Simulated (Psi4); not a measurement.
# DSD-PBEP86/def2-SVP (core potential, density fitting for correlation) run of HfH4O4 (SMILES O[Hf](O)(O)O)

What is the vertical singlet–triplet gap of HfH4O4 at DSD-PBEP86/def2-SVP (core potential, density fitting for correlation)? 

Program for the calculation: Psi4 1.11.

10 further runs of the same task are left out: 8 that didn't finish, 2 set aside as unsound or not needed.

## Step 1: The molecule

HfH4O4: 9 atoms, total charge 0, spin state singlet. SMILES: `O[Hf](O)(O)O`. The coordinates come from a PBE0-D4/def2-TZVP relaxation. This is one conformer, not always the lowest.

Bond lengths: O1–Hf2 1.935 Å, Hf2–O3 1.935 Å, Hf2–O4 1.935 Å, Hf2–O5 1.935 Å, O1–H6 0.951 Å, O3–H7 0.951 Å, O4–H8 0.951 Å, O5–H9 0.951 Å. Angles: O1–Hf2–O3 109.7°, O1–Hf2–O4 109.3°, O1–Hf2–O5 109.3°, O3–Hf2–O4 109.3°, O3–Hf2–O5 109.3°, O4–Hf2–O5 109.7°, Hf2–O1–H6 155.7°, Hf2–O3–H7 155.6°, Hf2–O4–H8 155.7°, Hf2–O5–H9 155.6°.

## Step 2: The energy at DSD-PBEP86/def2-SVP (core potential, density fitting for correlation)

The input, run_ase.py:

```python
import numpy as np
from ase.calculators.psi4 import Psi4
from ase import Atoms

atoms = Atoms(['O', 'Hf', 'O', 'O', 'O', 'H', 'H', 'H', 'H'], positions=[
    [-0.465480, 0.093230, 1.875660],
    [-0.000030, -0.000030, -0.000040],
    [1.882280, 0.386640, -0.225910],
    [-0.373310, -1.778130, -0.665360],
    [-1.043620, 1.298150, -0.984570],
    [-0.650000, -0.255480, 2.740830],
    [2.637200, 0.928630, -0.427210],
    [-0.213580, -2.562040, -1.179310],
    [-1.773460, 1.889040, -1.134080],
])
calc = Psi4(atoms=atoms, method='dsd-pbep86', basis='def2-SVP', memory='2200MB', num_threads=1, charge=0, multiplicity=1, label='h4hfo4')
calc.psi4.set_options({'puream': True, 'e_convergence': 1e-09, 'd_convergence': 1e-08, 'scf_type': 'pk', 'dft_radial_points': 99, 'dft_spherical_points': 590, 'num_frozen_docc': 4})
atoms.calc = calc

print(f'energy: {atoms.get_potential_energy():.6f} eV')
```

Command:

```console
$ python run_ase.py
```

h4hfo4.dat:

```text
[...]
    !!!  WARNING: ECP capability is in beta. Please check occupations closely.  !!!
[...]
  Running in c1 symmetry.
[...]
  Nuclear repulsion =  209.799067165446104
[...]
  Multiplicity = 1
[...]
  Nalpha       = 24
  Nbeta        = 24
[...]
    Number of basis functions: 108
[...]
   @RKS iter   1:  -349.64476775723057   -1.36544e+00   9.96192e-03 ADIIS/DIIS
[...]
   @RKS iter  12:  -350.09818215977555   -1.76215e-12   2.95753e-09 DIIS
[...]
    Orbital Energies [Eh]
    ---------------------
    Doubly Occupied:
       1A    -20.027441     2A    -20.027360     3A    -20.027357
       4A    -20.027354     5A     -2.756699     6A     -1.507447
       7A     -1.507445     8A     -1.507208     9A     -1.156487
      10A     -1.134253    11A     -1.133807    12A     -1.133802
      13A     -0.618700    14A     -0.599578    15A     -0.599574
      16A     -0.599384    17A     -0.460964    18A     -0.458890
      19A     -0.433925    20A     -0.433920    21A     -0.432691
      22A     -0.415362    23A     -0.410581    24A     -0.410578
[...]
  @RKS Final Energy:  -350.09818215977555
   => Energetics <=
    Nuclear Repulsion Energy =            209.7990671654461039
    One-Electron Energy =                -915.6006422613877476
    Two-Electron Energy =                 367.6985953738034709
    DFT Exchange-Correlation Energy =     -11.9952024376373725
    Empirical Dispersion Energy =           0.0000000000000000
    VV10 Nonlocal Energy =                  0.0000000000000000
    Total Energy =                       -350.0981821597755470
[...]
 Multipole Moments:
 ------------------------------------------------------------------------------------
     Multipole            Electronic (a.u.)      Nuclear  (a.u.)        Total (a.u.)
 ------------------------------------------------------------------------------------
 L = 1.  Multiply by 2.5417464519 to convert [e a0] to [Debye]
 Dipole X            :         -0.0001019            0.0003332            0.0002313
 Dipole Y            :         -0.0003261            0.0005033            0.0001772
 Dipole Z            :         -0.0000616            0.0004079            0.0003462
 Magnitude           :                                                    0.0004525
[...]
```

Standard output:

```text
energy: -9540.632690 eV
```

Run time: 17 s. Hardware: 1 thread of Intel Xeon 6975P-C (Granite Rapids), shared host; peak memory 1 GiB.

## Step 3: The triplet at the same level

The input, h4hfo4.xyz:

```xyz
9
H4HfO4
O     -0.465480     0.093230     1.875660
Hf    -0.000030    -0.000030    -0.000040
O      1.882280     0.386640    -0.225910
O     -0.373310    -1.778130    -0.665360
O     -1.043620     1.298150    -0.984570
H     -0.650000    -0.255480     2.740830
H      2.637200     0.928630    -0.427210
H     -0.213580    -2.562040    -1.179310
H     -1.773460     1.889040    -1.134080
```

The input, h4hfo4.py:

```python
import psi4

psi4.set_memory(2200000000)
psi4.set_num_threads(1)
psi4.set_output_file('h4hfo4.out', False)

with open('h4hfo4.xyz') as f:
    atoms = ''.join(f.readlines()[2:])
geom = psi4.geometry('0 3\n' + atoms + 'symmetry c1\nno_reorient\nno_com')

options = {'basis': 'def2-SVP', 'reference': 'uks', 'puream': True, 'e_convergence': 1e-09, 'd_convergence': 1e-08, 'scf_type': 'pk', 'dft_radial_points': 99, 'dft_spherical_points': 590, 'num_frozen_docc': 4, 'maxiter': 100}
psi4.set_options(options)

result, w = psi4.energy("dsd-pbep86", return_wfn=True)
print('E =', round(result, 9))
```

Command:

```console
$ python h4hfo4.py
```

h4hfo4.out:

```text
[...]
    !!!  WARNING: ECP capability is in beta. Please check occupations closely.  !!!
[...]
  Running in c1 symmetry.
[...]
  Nuclear repulsion =  209.799067165446104
[...]
  Multiplicity = 3
[...]
  Nalpha       = 25
  Nbeta        = 23
[...]
    Number of basis functions: 108
[...]
   @UKS iter   1:  -349.42167920250341   -1.13134e+00   8.70826e-03 DIIS/ADIIS
[...]
   @UKS iter  38:  -349.83440937103961   -3.78009e-11   9.02805e-09 DIIS
[...]
   @S^2 Observed:                2.004125459E+00
[...]
    Orbital Energies [Eh]
    ---------------------
    Alpha Occupied:
       1A    -20.251794     2A    -20.062993     3A    -20.054163
       4A    -20.053870     5A     -2.809731     6A     -1.580692
       7A     -1.556341     8A     -1.554592     9A     -1.368146
      10A     -1.179205    11A     -1.164230    12A     -1.159325
      13A     -0.788692    14A     -0.720070    15A     -0.645288
      16A     -0.640759    17A     -0.628167    18A     -0.617322
      19A     -0.481516    20A     -0.475917    21A     -0.461365
      22A     -0.450750    23A     -0.446874    24A     -0.434928
      25A     -0.110364
    Alpha Virtual:
[...]
  @UKS Final Energy:  -349.83440937103961
   => Energetics <=
    Nuclear Repulsion Energy =            209.7990671654461039
    One-Electron Energy =                -912.4796358433482055
    Two-Electron Energy =                 364.7885321299988846
    DFT Exchange-Correlation Energy =     -11.9423728231364006
    Empirical Dispersion Energy =           0.0000000000000000
    VV10 Nonlocal Energy =                  0.0000000000000000
    Total Energy =                       -349.8344093710396123
[...]
 Multipole Moments:
 ------------------------------------------------------------------------------------
     Multipole            Electronic (a.u.)      Nuclear  (a.u.)        Total (a.u.)
 ------------------------------------------------------------------------------------
 L = 1.  Multiply by 2.5417464519 to convert [e a0] to [Debye]
 Dipole X            :          0.5806789           -0.0023433            0.5783356
 Dipole Y            :         -0.6149278           -0.0020598           -0.6169876
 Dipole Z            :          0.1212887           -0.0031936            0.1180950
 Magnitude           :                                                    0.8538689
[...]
```

Standard output:

```text
E = -350.329874987
```

It took 50 s on 1 thread of Intel Xeon 6975P-C (Granite Rapids), shared host; peak memory 1 GiB.

## Step 4: Outcome

Level: DSD-PBEP86/def2-SVP (core potential, density fitting for correlation), 4 core orbitals frozen.

| quantity | value |
| --- | --- |
| singlet: total energy | -350.61179 Eh |
| singlet: HOMO energy (SCF part's orbitals) | -11.17 eV |
| singlet: LUMO energy (SCF part's orbitals) | 1.62 eV |
| singlet: HOMO–LUMO gap (SCF part's orbitals) | 12.80 eV |
| triplet: total energy | -350.32987 Eh |
| triplet: HOMO energy (SCF part's orbitals) (highest over α and β) | -3.00 eV |
| triplet: ⟨S²⟩ | 2.004 |
| vertical energy of the triplet above the singlet | 7.671 eV |

In words: At this shape the triplet lies 7.67 eV (177 kcal/mol) above the singlet.
